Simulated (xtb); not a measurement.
# CH6S2Si (SMILES CSS[SiH3]) at GFN1-xTB


The results are computed with xtb 6.7.1.

6 further runs of the same task are left out: 2 that didn't finish, 4 set aside as unsound or not needed.

## (1) The system as given

The species is CH6S2Si (10 atoms), meant as a singlet with charge 0. SMILES: `CSS[SiH3]`. The coordinates come from a PBE0-D4/def2-TZVP relaxation. This is one conformer, not always the lowest.

Bond lengths: C1–S2 1.800 Å, S2–S3 2.060 Å, S3–Si4 2.141 Å, C1–H5 1.089 Å, C1–H6 1.093 Å, C1–H7 1.090 Å, Si4–H8 1.485 Å, Si4–H9 1.483 Å, Si4–H10 1.487 Å. Some angles: C1–S2–S3 102.0°, S2–S3–Si4 96.1°, S2–C1–H5 110.8°, S2–C1–H6 105.9°, S2–C1–H7 111.0°, S3–Si4–H8 109.9°, S3–Si4–H9 110.4°, S3–Si4–H10 106.9°, H5–C1–H6 109.4°, H5–C1–H7 110.4°.

## (2) Energy and forces at GFN1-xTB

Contents of input.xyz:

```xyz
10

C     -0.839400     1.368100    -1.052700
S      0.388000     1.522400     0.255300
S      1.678300    -0.021900    -0.185500
Si     0.697500    -1.489500     1.025600
H     -0.379100     1.495800    -2.031600
H     -1.559800     2.171900    -0.883200
H     -1.352600     0.408400    -0.996100
H     -0.715600    -1.639000     0.593700
H      0.742600    -1.095800     2.454200
H      1.423300    -2.771700     0.823000
```

Started as:

```console
$ xtb --grad --gfn1 --json -P 1 -- input.xyz | tee xtb.out
```

Standard output (excerpt; [...] marks lines left out):

```text
* xtb version 6.7.1
[...]
[WARNING] Please study the warnings concerning your input carefully
-1- prog_main_parseArguments: The use of '--gfn1' is discouraged, please use '--gfn 1' next time
########################################################################
[...]
          :  # basis functions                  46          :
[...]
          :  # electrons                        26          :
[...]
          :  Hamiltonian                  GFN1-xTB          :
[...]
          :  net charge                          0          :
          :  unpaired electrons                  0          :
[...]
   *** convergence criteria satisfied after 11 iterations ***
[...]
         ::                     SUMMARY                     ::
         :::::::::::::::::::::::::::::::::::::::::::::::::::::
         :: total energy             -14.644545679497 Eh    ::
         :: gradient norm              0.033414526883 Eh/a0 ::
         :: HOMO-LUMO gap              3.849482092177 eV    ::
         ::.................................................::
         :: SCC energy               -14.736906311246 Eh    ::
         :: -> electrostatic           0.004461462558 Eh    ::
         :: repulsion energy           0.096537770956 Eh    ::
         :: dispersion energy         -0.004177139206 Eh    ::
         :: halogen bond corr.         0.000000000000 Eh    ::
         :: add. restraining           0.000000000000 Eh    ::
         :: total charge               0.000000000000 e     ::
         :::::::::::::::::::::::::::::::::::::::::::::::::::::
[...]
        13        2.0000           -0.4001146             -10.8877 (HOMO)
        14                         -0.2586488              -7.0382 (LUMO)
[...]
     #   Z sym  total        # sym  WBO       # sym  WBO       # sym  WBO
 ---------------------------------------------------------------------------
     1   6 C    3.984 --     5 H    0.991     2 S    0.987     7 H    0.987
                             6 H    0.981
     2  16 S    2.204 --     3 S    1.015     1 C    0.987     4 Si   0.170
     3  16 S    2.419 --     4 Si   1.301     2 S    1.015
     4  14 Si   4.286 --     3 S    1.301     9 H    0.934     8 H    0.932
                            10 H    0.931     2 S    0.170
     5   1 H    1.012 --     1 C    0.991
     6   1 H    1.008 --     1 C    0.981
     7   1 H    1.012 --     1 C    0.987
     8   1 H    0.990 --     4 Si   0.932
     9   1 H    0.991 --     4 Si   0.934
    10   1 H    0.990 --     4 Si   0.931
 ---------------------------------------------------------------------------
[...]
          | TOTAL ENERGY              -14.644545679497 Eh   |
          | GRADIENT NORM               0.033414526883 Eh/α |
          | HOMO-LUMO GAP               3.849482092177 eV   |
           -------------------------------------------------
[...]
```

Standard error:

```text
normal termination of xtb
```

Run time: 0.051 s. Hardware: 1 thread of Intel Xeon Platinum 8259CL at 2.50GHz (Skylake/Cascade Lake), shared host.

## (3) Energy and forces at GFN1-xTB (ddCOSMO aniline)

Contents of .CHRG:

```
0
```

Contents of .UHF:

```
0
```

Contents of input.xyz:

```xyz
10
start
C     -0.83940     1.36810    -1.05270
S      0.38800     1.52240     0.25530
S      1.67830    -0.02190    -0.18550
Si     0.69750    -1.48950     1.02560
H     -0.37910     1.49580    -2.03160
H     -1.55980     2.17190    -0.88320
H     -1.35260     0.40840    -0.99610
H     -0.71560    -1.63900     0.59370
H      0.74260    -1.09580     2.45420
H      1.42330    -2.77170     0.82300
```

Started as:

```console
$ xtb input.xyz --cosmo aniline --wbo --gfn1 --grad --parallel 1 | tee run.log
```

Standard output (excerpt; [...] marks lines left out):

```text
* xtb version 6.7.1
[...]
[WARNING] Please study the warnings concerning your input carefully
-1- prog_main_parseArguments: The use of '--gfn1' is discouraged, please use '--gfn 1' next time
########################################################################
[...]
      * Solvation model:               COSMO
        Solvent                        aniline
[...]
        Solvent mass                       9.3130E+01 g/mol
[...]
          :  # basis functions                  46          :
[...]
          :  # electrons                        26          :
[...]
          :  Hamiltonian                  GFN1-xTB          :
[...]
          :  net charge                          0          :
          :  unpaired electrons                  0          :
[...]
   *** convergence criteria satisfied after 11 iterations ***
[...]
         ::                     SUMMARY                     ::
         :::::::::::::::::::::::::::::::::::::::::::::::::::::
         :: total energy             -14.658160780460 Eh    ::
         :: total w/o Gsasa/hb       -14.645330457454 Eh    ::
         :: gradient norm              0.035208721254 Eh/a0 ::
         :: HOMO-LUMO gap              3.834707803435 eV    ::
         ::.................................................::
         :: SCC energy               -14.750521412209 Eh    ::
         :: -> electrostatic           0.005122529099 Eh    ::
         :: -> Gsolv                  -0.013740133586 Eh    ::
         ::    -> Gelec               -0.000909810580 Eh    ::
         ::    -> Gsasa               -0.012830323006 Eh    ::
         ::    -> Ghb                  0.000000000000 Eh    ::
         ::    -> Gshift               0.000000000000 Eh    ::
         :: repulsion energy           0.096537770956 Eh    ::
         :: dispersion energy         -0.004177139206 Eh    ::
         :: halogen bond corr.         0.000000000000 Eh    ::
[...]
        13        2.0000           -0.3994169             -10.8687 (HOMO)
        14                         -0.2584939              -7.0340 (LUMO)
[...]
          | TOTAL ENERGY              -14.658160780460 Eh   |
          | GRADIENT NORM               0.035208721254 Eh/α |
          | HOMO-LUMO GAP               3.834707803435 eV   |
           -------------------------------------------------
[...]
```

Standard error:

```text
normal termination of xtb
```

Run time: 0.15 s. Hardware: 1 thread of Intel Xeon Platinum 8259CL at 2.50GHz (Skylake/Cascade Lake), shared host.

## (4) What came out

At GFN1-xTB:

| quantity | value |
| --- | --- |
| gas phase: total energy | -14.64455 Eh |
| gas phase: dipole moment | 1.56 D |
| gas phase: HOMO energy | -10.89 eV |
| gas phase: LUMO energy | -7.04 eV |
| gas phase: HOMO–LUMO gap | 3.85 eV |
| gas phase: dispersion energy | -10.97 kJ/mol |
| gas phase: largest force on an atom | 1.056 eV/Å |
| ddCOSMO, aniline: total energy | -14.65816 Eh |
| ddCOSMO, aniline: dipole moment | 1.77 D |
| ddCOSMO, aniline: HOMO energy | -10.87 eV |
| ddCOSMO, aniline: LUMO energy | -7.03 eV |
| ddCOSMO, aniline: HOMO–LUMO gap | 3.83 eV |
| ddCOSMO, aniline: dispersion energy | -10.97 kJ/mol |
| ddCOSMO, aniline: solvent term in the energy | -36.1 kJ/mol |
| ddCOSMO, aniline: largest force on an atom | 1.118 eV/Å |
| energy change from gas to solvent at fixed shape | -0.370 eV |

In words: The solvent model (ddCOSMO, aniline) lowers the energy by 0.37 eV (−8.5 kcal/mol) at the same shape. The largest force (ddCOSMO, aniline) is 1.12 eV/Å: the shape isn't a stationary point for this species at this level. The largest force (gas phase) is 1.06 eV/Å: the shape isn't a stationary point for this species at this level. Mulliken charges (ddCOSMO, aniline) run from -0.09 on S3 to +0.25 on Si4.
